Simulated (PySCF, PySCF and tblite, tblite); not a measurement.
**C₃H₅F₃OSi₂: conformers and averaged spectra**

Aim: find the conformers of C₃H₅F₃OSi₂ (`C#C[SiH2]O[SiH2]C(F)(F)F`), weigh them, and average their properties.

Computed with tblite 0.8.0 (tight binding) and PySCF 2.14.0 (DFT, with response routines of our own); each step states its level. Atoms count from 0 throughout.

## (1) The molecule as given

14 atoms, charge 0, multiplicity 1; geometry from: MMFF94s geometry.

Bonds of the start (Å): C0–C1 1.19, C0–H9 1.07, C1–Si2 1.89, C5–F6 1.36, C5–F7 1.36, C5–F8 1.35, O3–Si4 1.67, Si2–H10 1.48, Si2–H11 1.48, Si2–O3 1.65, Si4–C5 1.83, Si4–H12 1.49, Si4–H13 1.49.

## (2) GFN2-xTB relaxation, conformer 1

Job settings and geometry (Å):

```
{"job": {"xc": "GFN2-xTB", "basis": "xTB", "kind": "relax"}, "charge": 0, "multiplicity": 1}
C     -3.904000    -0.241900    -1.621100
C     -2.923300    -0.143000    -0.962200
Si    -1.359100    -0.010600     0.084900
O     -0.011100    -0.510200    -0.733400
Si     1.621900    -0.629300    -0.392100
C      2.321100     0.710900     0.640900
F      3.654700     0.546600     0.861000
F      1.730400     0.769000     1.864300
F      2.172900     1.929700     0.074300
H     -4.798000    -0.322200    -2.210100
H     -1.503400    -0.814600     1.316600
H     -1.152800     1.398000     0.488000
H      2.309700    -0.718000    -1.707100
H      1.840400    -1.964700     0.224100
```

Command:

```
OMP_NUM_THREADS=1 python ens_run.py task.json out
```

One launch serves the whole session.

Log:

```text
step      E/eV     max force
  0    -835.82033    4.493
  1    -835.93235    6.247
  2    -836.11732    1.675
  3    -836.17583    0.484
  4    -836.20127    0.379
  5    -836.23163    0.429
  6    -836.24216    0.290
  7    -836.25459    0.268
  8    -836.26608    0.291
  9    -836.27679    0.299
 10    -836.28266    0.222
 11    -836.28620    0.114
 12    -836.28858    0.153
 13    -836.29076    0.131
 14    -836.29254    0.122
 15    -836.29398    0.092
 16    -836.29556    0.120
 17    -836.29743    0.139
 18    -836.29932    0.104
 19    -836.30105    0.124
 20    -836.30263    0.146
 21    -836.30419    0.145
 22    -836.30604    0.133
 23    -836.30852    0.125
 24    -836.31178    0.168
 25    -836.31510    0.168
 26    -836.31733    0.104
 27    -836.31863    0.094
 28    -836.31996    0.098
 29    -836.32216    0.172
 30    -836.32539    0.227
 31    -836.32872    0.223
 32    -836.33094    0.090
 33    -836.33203    0.080
 34    -836.33305    0.112
 35    -836.33479    0.145
 36    -836.33696    0.196
 37    -836.33829    0.181
 38    -836.33942    0.104
 39    -836.34009    0.083
 40    -836.34122    0.055
 41    -836.34163    0.060
 42    -836.34236    0.081
 43    -836.34299    0.097
 44    -836.34396    0.094
 45    -836.34472    0.057
 46    -836.34506    0.057
 47    -836.34520    0.028
 48    -836.34520    0.028
 49    -836.34526    0.033
 50    -836.34553    0.061
 51    -836.34570    0.054
 52    -836.34597    0.067
 53    -836.34612    0.042
 54    -836.34626    0.035
 55    -836.34648    0.062
 56    -836.34683    0.110
 57    -836.34727    0.115
 58    -836.34766    0.066
 59    -836.34795    0.051
 60    -836.34821    0.049
 61    -836.34847    0.066
 62    -836.34870    0.046
 63    -836.34889    0.036
 64    -836.34910    0.046
 65    -836.34937    0.074
 66    -836.34965    0.067
 67    -836.34983    0.035
 68    -836.34991    0.024
 69    -836.34997    0.033
 70    -836.35006    0.046
 71    -836.35018    0.046
 72    -836.35029    0.037
 73    -836.35037    0.025
 74    -836.35044    0.024
 75    -836.35052    0.029
 76    -836.35061    0.029
 77    -836.35071    0.028
 78    -836.35084    0.028
 79    -836.35100    0.040
 80    -836.35118    0.044
 81    -836.35136    0.033
 82    -836.35150    0.027
 83    -836.35160    0.025
 84    -836.35169    0.028
 85    -836.35180    0.034
 86    -836.35195    0.032
 87    -836.35215    0.036
 88    -836.35239    0.040
 89    -836.35268    0.057
 90    -836.35301    0.064
 91    -836.35335    0.052
 92    -836.35364    0.063
 93    -836.35386    0.056
 94    -836.35408    0.050
 95    -836.35437    0.075
 96    -836.35481    0.112
 97    -836.35542    0.110
 98    -836.35572    0.058
 99    -836.35583    0.039
100    -836.35592    0.028
101    -836.35602    0.042
102    -836.35620    0.068
103    -836.35635    0.053
104    -836.35646    0.030
105    -836.35653    0.018
106    -836.35656    0.018
107    -836.35660    0.035
108    -836.35665    0.030
109    -836.35672    0.019
110    -836.35677    0.017
111    -836.35679    0.025
112    -836.35681    0.009
113    -836.35682    0.009
114    -836.35685    0.026
115    -836.35687    0.012
116    -836.35690    0.014
117    -836.35694    0.015
118    -836.35697    0.014
119    -836.35702    0.013
120    -836.35707    0.016
121    -836.35712    0.014
122    -836.35716    0.016
123    -836.35722    0.021
124    -836.35729    0.025
125    -836.35725    0.055
126    -836.35742    0.020
127    -836.35748    0.021
128    -836.35759    0.029
129    -836.35765    0.026
130    -836.35778    0.023
131    -836.35785    0.025
132    -836.35791    0.031
133    -836.35797    0.018
134    -836.35802    0.015
135    -836.35807    0.016
136    -836.35810    0.019
137    -836.35815    0.019
138    -836.35820    0.021
139    -836.35827    0.023
140    -836.35832    0.022
141    -836.35837    0.018
142    -836.35840    0.013
143    -836.35844    0.012
144    -836.35846    0.013
145    -836.35848    0.009
146    -836.35848    0.008
147    -836.35849    0.007
148    -836.35850    0.005
149    -836.35851    0.005
150    -836.35851    0.007
151    -836.35852    0.010
152    -836.35853    0.009
153    -836.35853    0.004
154    -836.35853    0.004
```

Wall time 0.87 s (1 thread of Arm Neoverse V2, shared host).

Relaxing gained 0.538 eV and moved the atoms by 0.59 Å on average (rms).

GFN2-xTB relaxation, conformer 2:

Job settings and geometry (Å):

```
{"job": {"xc": "GFN2-xTB", "basis": "xTB", "kind": "relax"}, "charge": 0, "multiplicity": 1}
C      3.454000    -0.350300    -1.267600
C      2.721800    -0.198900    -0.325000
Si     1.608400     0.017800     1.164000
O      0.039900     0.377500     0.721500
Si    -1.229300    -0.362300    -0.054500
C     -2.725500     0.671700    -0.325900
F     -2.451100     1.781000    -1.068200
F     -3.246500     1.107300     0.854000
F     -3.694200    -0.012500    -0.971800
H      4.079500    -0.475200    -2.106800
H      2.099700     1.123000     2.010900
H      1.589600    -1.215100     1.985200
H     -1.558400    -1.592600     0.721100
H     -0.688500    -0.872000    -1.359000
```

Log:

```text
step      E/eV     max force
  0    -835.89153    4.188
  1    -836.09885    1.341
  2    -836.14805    1.659
  3    -836.16688    1.820
  4    -836.19938    0.424
  5    -836.21377    0.380
  6    -836.22838    0.461
  7    -836.23853    0.263
  8    -836.24996    0.242
  9    -836.25976    0.227
 10    -836.26568    0.188
 11    -836.26862    0.138
 12    -836.27087    0.141
 13    -836.27343    0.135
 14    -836.27622    0.131
 15    -836.27910    0.135
 16    -836.28152    0.109
 17    -836.28332    0.100
 18    -836.28485    0.117
 19    -836.28668    0.153
 20    -836.28938    0.180
 21    -836.29327    0.190
 22    -836.29793    0.210
 23    -836.30262    0.196
 24    -836.30710    0.196
 25    -836.31159    0.177
 26    -836.31560    0.158
 27    -836.31822    0.131
 28    -836.32009    0.106
 29    -836.32231    0.140
 30    -836.32523    0.170
 31    -836.32792    0.145
 32    -836.32955    0.099
 33    -836.33047    0.069
 34    -836.33140    0.091
 35    -836.33267    0.118
 36    -836.33391    0.100
 37    -836.33489    0.089
 38    -836.33563    0.080
 39    -836.33644    0.081
 40    -836.33738    0.091
 41    -836.33843    0.072
 42    -836.33914    0.066
 43    -836.33966    0.063
 44    -836.34030    0.069
 45    -836.34126    0.077
 46    -836.34258    0.111
 47    -836.34365    0.104
 48    -836.34502    0.117
 49    -836.34600    0.091
 50    -836.34737    0.070
 51    -836.34786    0.072
 52    -836.34882    0.088
 53    -836.34933    0.086
 54    -836.34978    0.057
 55    -836.35015    0.055
 56    -836.35057    0.070
 57    -836.35098    0.084
 58    -836.35125    0.097
 59    -836.35162    0.081
 60    -836.35199    0.058
 61    -836.35232    0.040
 62    -836.35232    0.040
 63    -836.35241    0.042
 64    -836.35264    0.187
 65    -836.35292    0.101
 66    -836.35310    0.070
 67    -836.35334    0.019
 68    -836.35339    0.020
 69    -836.35345    0.022
 70    -836.35351    0.021
 71    -836.35358    0.018
 72    -836.35364    0.021
 73    -836.35371    0.021
 74    -836.35378    0.018
 75    -836.35386    0.020
 76    -836.35391    0.017
 77    -836.35396    0.017
 78    -836.35401    0.019
 79    -836.35407    0.021
 80    -836.35413    0.021
 81    -836.35418    0.017
 82    -836.35421    0.014
 83    -836.35424    0.011
 84    -836.35426    0.015
 85    -836.35429    0.018
 86    -836.35432    0.018
 87    -836.35437    0.016
 88    -836.35441    0.015
 89    -836.35445    0.016
 90    -836.35449    0.018
 91    -836.35455    0.018
 92    -836.35464    0.027
 93    -836.35475    0.034
 94    -836.35489    0.034
 95    -836.35505    0.035
 96    -836.35526    0.043
 97    -836.35552    0.041
 98    -836.35575    0.037
 99    -836.35589    0.029
100    -836.35599    0.026
101    -836.35610    0.036
102    -836.35625    0.035
103    -836.35641    0.032
104    -836.35655    0.029
105    -836.35668    0.031
106    -836.35682    0.041
107    -836.35696    0.038
108    -836.35707    0.032
109    -836.35714    0.026
110    -836.35721    0.033
111    -836.35730    0.036
112    -836.35742    0.026
113    -836.35747    0.013
114    -836.35750    0.013
115    -836.35752    0.013
116    -836.35756    0.018
117    -836.35761    0.021
118    -836.35765    0.014
119    -836.35767    0.008
120    -836.35767    0.006
121    -836.35768    0.005
122    -836.35768    0.006
123    -836.35769    0.008
124    -836.35770    0.009
125    -836.35770    0.008
126    -836.35771    0.008
127    -836.35772    0.008
128    -836.35773    0.009
129    -836.35773    0.026
130    -836.35774    0.008
131    -836.35775    0.012
132    -836.35777    0.017
133    -836.35779    0.015
134    -836.35782    0.011
135    -836.35784    0.007
136    -836.35785    0.009
137    -836.35786    0.010
138    -836.35789    0.015
139    -836.35793    0.020
140    -836.35797    0.020
141    -836.35800    0.012
142    -836.35802    0.009
143    -836.35803    0.009
144    -836.35804    0.009
145    -836.35805    0.014
146    -836.35807    0.013
147    -836.35808    0.011
148    -836.35809    0.009
149    -836.35810    0.006
150    -836.35811    0.009
151    -836.35812    0.006
152    -836.35812    0.005
153    -836.35813    0.005
154    -836.35813    0.005
155    -836.35813    0.005
156    -836.35813    0.003
```

It took 0.86 s on 1 thread of Arm Neoverse V2, shared host.

The energy fell by 0.467 eV, and the atoms moved 0.66 Å (root mean square).

**GFN2-xTB relaxation, conformer 3**

Job settings and geometry (Å):

```
{"job": {"xc": "GFN2-xTB", "basis": "xTB", "kind": "relax"}, "charge": 0, "multiplicity": 1}
C      1.989100    -1.644600     2.118000
C      1.825700    -0.674900     1.406200
Si     1.595600     0.810100     0.319800
O      0.763400     0.455600    -1.087400
Si    -0.743100    -0.154000    -1.470700
C     -2.132600     0.355700    -0.387100
F     -2.277400     1.708500    -0.360700
F     -1.922900    -0.038400     0.902100
F     -3.308200    -0.171200    -0.783800
H      2.110000    -2.496400     2.748100
H      2.894000     1.398400    -0.051600
H      0.804100     1.843200     1.040700
H     -0.612300    -1.634900    -1.518800
H     -0.986200     0.242600    -2.897000
```

Log:

```text
step      E/eV     max force
  0    -835.87234    4.498
  1    -836.11186    2.043
  2    -836.10738    4.643
  3    -836.22479    0.581
  4    -836.24709    0.431
  5    -836.27312    0.639
  6    -836.28466    0.358
  7    -836.29636    0.277
  8    -836.30811    0.397
  9    -836.31872    0.420
 10    -836.32556    0.207
 11    -836.32993    0.170
 12    -836.33326    0.193
 13    -836.33657    0.218
 14    -836.33927    0.133
 15    -836.34133    0.098
 16    -836.34308    0.152
 17    -836.34452    0.128
 18    -836.34557    0.083
 19    -836.34637    0.089
 20    -836.34703    0.090
 21    -836.34757    0.081
 22    -836.34807    0.069
 23    -836.34865    0.067
 24    -836.34934    0.114
 25    -836.34993    0.099
 26    -836.35024    0.049
 27    -836.35043    0.039
 28    -836.35043    0.039
 29    -836.35053    0.045
 30    -836.35080    0.113
 31    -836.35098    0.038
 32    -836.35107    0.046
 33    -836.35122    0.042
 34    -836.35128    0.023
 35    -836.35136    0.024
 36    -836.35145    0.047
 37    -836.35157    0.059
 38    -836.35171    0.045
 39    -836.35185    0.031
 40    -836.35200    0.045
 41    -836.35217    0.059
 42    -836.35234    0.045
 43    -836.35249    0.036
 44    -836.35264    0.040
 45    -836.35284    0.055
 46    -836.35311    0.066
 47    -836.35344    0.060
 48    -836.35374    0.043
 49    -836.35398    0.034
 50    -836.35417    0.046
 51    -836.35438    0.044
 52    -836.35459    0.046
 53    -836.35479    0.035
 54    -836.35501    0.055
 55    -836.35528    0.075
 56    -836.35557    0.069
 57    -836.35578    0.035
 58    -836.35589    0.023
 59    -836.35597    0.026
 60    -836.35608    0.046
 61    -836.35628    0.063
 62    -836.35660    0.066
 63    -836.35694    0.042
 64    -836.35713    0.029
 65    -836.35722    0.024
 66    -836.35730    0.026
 67    -836.35742    0.038
 68    -836.35755    0.037
 69    -836.35764    0.022
 70    -836.35769    0.018
 71    -836.35772    0.015
 72    -836.35775    0.017
 73    -836.35777    0.012
 74    -836.35780    0.016
 75    -836.35781    0.012
 76    -836.35782    0.008
 77    -836.35783    0.007
 78    -836.35784    0.006
 79    -836.35785    0.006
 80    -836.35785    0.006
 81    -836.35786    0.004
 82    -836.35786    0.005
 83    -836.35787    0.008
 84    -836.35788    0.011
 85    -836.35789    0.010
 86    -836.35790    0.006
 87    -836.35791    0.006
 88    -836.35791    0.006
 89    -836.35792    0.009
 90    -836.35793    0.013
 91    -836.35795    0.013
 92    -836.35796    0.007
 93    -836.35796    0.007
 94    -836.35797    0.007
 95    -836.35798    0.012
 96    -836.35800    0.034
 97    -836.35802    0.022
 98    -836.35806    0.015
 99    -836.35809    0.014
100    -836.35811    0.013
101    -836.35816    0.017
102    -836.35822    0.020
103    -836.35828    0.029
104    -836.35835    0.026
105    -836.35839    0.053
106    -836.35850    0.035
107    -836.35857    0.024
108    -836.35864    0.025
109    -836.35866    0.015
110    -836.35869    0.014
111    -836.35878    0.047
112    -836.35883    0.016
113    -836.35885    0.006
114    -836.35886    0.014
115    -836.35887    0.009
116    -836.35889    0.009
117    -836.35890    0.011
118    -836.35891    0.007
119    -836.35891    0.006
120    -836.35892    0.005
121    -836.35892    0.009
122    -836.35893    0.009
123    -836.35893    0.008
124    -836.35894    0.005
125    -836.35894    0.004
```

Wall time 0.68 s (1 thread of Arm Neoverse V2, shared host).

Relaxing gained 0.487 eV and moved the atoms by 0.26 Å on average (rms).

## (3) GFN2-xTB relaxation, conformer 4

Job settings and geometry (Å):

```
{"job": {"xc": "GFN2-xTB", "basis": "xTB", "kind": "relax"}, "charge": 0, "multiplicity": 1}
C      2.809600     1.150900     0.263400
C      2.197500     0.185100    -0.115400
Si     1.258600    -1.327800    -0.670900
O     -0.191900    -1.489900     0.123100
Si    -1.631500    -0.662700     0.258100
C     -1.523100     1.171700     0.222100
F     -0.935800     1.625800    -0.920400
F     -0.779600     1.657800     1.265200
F     -2.736800     1.751800     0.301500
H      3.324300     2.018700     0.598000
H      2.053700    -2.550000    -0.461900
H      0.951700    -1.219500    -2.121200
H     -2.309700    -1.151600     1.496400
H     -2.487600    -1.160800    -0.862400
```

Log:

```text
step      E/eV     max force
  0    -835.91618    4.256
  1    -836.14860    1.360
  2    -836.20564    1.425
  3    -836.21503    2.435
  4    -836.25822    0.438
  5    -836.27200    0.338
  6    -836.28725    0.473
  7    -836.29575    0.297
  8    -836.30641    0.328
  9    -836.31628    0.287
 10    -836.32353    0.234
 11    -836.32761    0.149
 12    -836.33058    0.137
 13    -836.33368    0.173
 14    -836.33646    0.164
 15    -836.33870    0.103
 16    -836.34051    0.094
 17    -836.34203    0.114
 18    -836.34321    0.088
 19    -836.34410    0.085
 20    -836.34486    0.088
 21    -836.34562    0.093
 22    -836.34654    0.092
 23    -836.34781    0.095
 24    -836.34961    0.123
 25    -836.35169    0.124
 26    -836.35327    0.101
 27    -836.35413    0.082
 28    -836.35480    0.074
 29    -836.35582    0.110
 30    -836.35725    0.150
 31    -836.35858    0.119
 32    -836.35933    0.062
 33    -836.35975    0.058
 34    -836.36021    0.081
 35    -836.36104    0.127
 36    -836.36217    0.136
 37    -836.36324    0.092
 38    -836.36396    0.058
 39    -836.36439    0.053
 40    -836.36476    0.061
 41    -836.36512    0.054
 42    -836.36540    0.042
 43    -836.36564    0.051
 44    -836.36594    0.057
 45    -836.36636    0.051
 46    -836.36656    0.037
 47    -836.36656    0.037
 48    -836.36661    0.026
 49    -836.36663    0.086
 50    -836.36670    0.031
 51    -836.36676    0.042
 52    -836.36690    0.073
 53    -836.36697    0.048
 54    -836.36703    0.018
 55    -836.36708    0.042
 56    -836.36717    0.081
 57    -836.36729    0.099
 58    -836.36742    0.072
 59    -836.36752    0.031
 60    -836.36759    0.036
 61    -836.36767    0.059
 62    -836.36774    0.051
 63    -836.36779    0.025
 64    -836.36783    0.019
 65    -836.36788    0.046
 66    -836.36795    0.060
 67    -836.36804    0.051
 68    -836.36810    0.021
 69    -836.36814    0.017
 70    -836.36816    0.026
 71    -836.36819    0.026
 72    -836.36822    0.016
 73    -836.36825    0.015
 74    -836.36828    0.029
 75    -836.36832    0.030
 76    -836.36836    0.017
 77    -836.36840    0.015
 78    -836.36843    0.023
 79    -836.36847    0.028
 80    -836.36851    0.020
 81    -836.36855    0.021
 82    -836.36861    0.023
 83    -836.36866    0.030
 84    -836.36870    0.021
 85    -836.36873    0.013
 86    -836.36875    0.017
 87    -836.36880    0.037
 88    -836.36887    0.053
 89    -836.36898    0.053
 90    -836.36910    0.030
 91    -836.36917    0.017
 92    -836.36921    0.023
 93    -836.36925    0.027
 94    -836.36931    0.026
 95    -836.36938    0.031
 96    -836.36944    0.024
 97    -836.36949    0.024
 98    -836.36953    0.016
 99    -836.36956    0.015
100    -836.36958    0.015
101    -836.36960    0.017
102    -836.36962    0.011
103    -836.36963    0.009
104    -836.36965    0.015
105    -836.36966    0.013
106    -836.36966    0.008
107    -836.36967    0.007
108    -836.36967    0.009
109    -836.36968    0.018
110    -836.36969    0.025
111    -836.36970    0.021
112    -836.36971    0.010
113    -836.36971    0.007
114    -836.36972    0.005
115    -836.36972    0.009
116    -836.36972    0.009
117    -836.36972    0.005
118    -836.36973    0.002
```

Run time: 0.66 s. Hardware: 1 thread of Arm Neoverse V2, shared host.

The energy fell by 0.454 eV, and the atoms moved 0.27 Å (root mean square).

**GFN2-xTB relaxation, conformer 5**

Job settings and geometry (Å):

```
{"job": {"xc": "GFN2-xTB", "basis": "xTB", "kind": "relax"}, "charge": 0, "multiplicity": 1}
C      3.996900     0.756600     0.501700
C      3.013900     0.072500     0.335400
Si     1.514200    -1.006100     0.104000
O      0.101100    -0.119500     0.096400
Si    -1.534400    -0.394700    -0.041600
C     -2.615000     1.086900     0.051700
F     -3.921900     0.769500    -0.086400
F     -2.317500     1.999100    -0.910600
F     -2.478700     1.723900     1.246500
H      4.843100     1.373900     0.646700
H      1.423700    -2.019600     1.176500
H      1.598500    -1.728000    -1.188800
H     -1.903100    -1.400300     0.997300
H     -1.721400    -1.114500    -1.343200
```

Log:

```text
step      E/eV     max force
  0    -835.85520    4.298
  1    -836.06507    1.313
  2    -836.09241    2.865
  3    -836.14603    0.490
  4    -836.16084    0.405
  5    -836.18122    0.270
  6    -836.18731    0.279
  7    -836.20108    0.214
  8    -836.20993    0.225
  9    -836.21586    0.160
 10    -836.21826    0.107
 11    -836.21944    0.076
 12    -836.22025    0.069
 13    -836.22107    0.073
 14    -836.22213    0.099
 15    -836.22357    0.107
 16    -836.22514    0.104
 17    -836.22656    0.103
 18    -836.22791    0.105
 19    -836.22971    0.152
 20    -836.23245    0.201
 21    -836.23652    0.242
 22    -836.24220    0.275
 23    -836.25008    0.298
 24    -836.26084    0.303
 25    -836.27250    0.268
 26    -836.28015    0.180
 27    -836.28355    0.149
 28    -836.28586    0.180
 29    -836.28873    0.160
 30    -836.29414    0.195
 31    -836.29730    0.187
 32    -836.30126    0.175
 33    -836.30491    0.125
 34    -836.30794    0.100
 35    -836.30970    0.107
 36    -836.30981    0.214
 37    -836.31289    0.128
 38    -836.31476    0.128
 39    -836.32084    0.115
 40    -836.32297    0.170
 41    -836.32571    0.161
 42    -836.32751    0.196
 43    -836.33102    0.124
 44    -836.33332    0.094
 45    -836.33593    0.151
 46    -836.33716    0.124
 47    -836.33852    0.093
 48    -836.34035    0.128
 49    -836.34221    0.112
 50    -836.34455    0.133
 51    -836.34652    0.154
 52    -836.34788    0.145
 53    -836.34996    0.101
 54    -836.35323    0.128
 55    -836.35821    0.187
 56    -836.36284    0.361
 57    -836.36447    0.144
 58    -836.36556    0.097
 59    -836.36626    0.153
 60    -836.36666    0.132
 61    -836.36713    0.092
 62    -836.36763    0.068
 63    -836.36810    0.051
 64    -836.36866    0.055
 65    -836.36917    0.109
 66    -836.36942    0.073
 67    -836.36965    0.065
 68    -836.36979    0.072
 69    -836.36990    0.031
 70    -836.36990    0.031
 71    -836.36994    0.050
 72    -836.37000    0.039
 73    -836.37008    0.028
 74    -836.37024    0.035
 75    -836.37028    0.026
 76    -836.37035    0.021
 77    -836.37039    0.022
 78    -836.37045    0.019
 79    -836.37050    0.016
 80    -836.37054    0.020
 81    -836.37059    0.019
 82    -836.37064    0.024
 83    -836.37067    0.015
 84    -836.37069    0.011
 85    -836.37071    0.012
 86    -836.37074    0.023
 87    -836.37078    0.028
 88    -836.37082    0.021
 89    -836.37085    0.013
 90    -836.37087    0.011
 91    -836.37088    0.014
 92    -836.37089    0.012
 93    -836.37090    0.008
 94    -836.37091    0.008
 95    -836.37093    0.010
 96    -836.37094    0.010
 97    -836.37095    0.009
 98    -836.37095    0.009
 99    -836.37096    0.009
100    -836.37097    0.007
101    -836.37097    0.006
102    -836.37098    0.007
103    -836.37098    0.006
104    -836.37098    0.005
105    -836.37099    0.004
106    -836.37099    0.003
```

It took 0.6 s on 1 thread of Arm Neoverse V2, shared host.

Relaxing gained 0.516 eV and moved the atoms by 1.18 Å on average (rms).

[end of part 1 of 3]
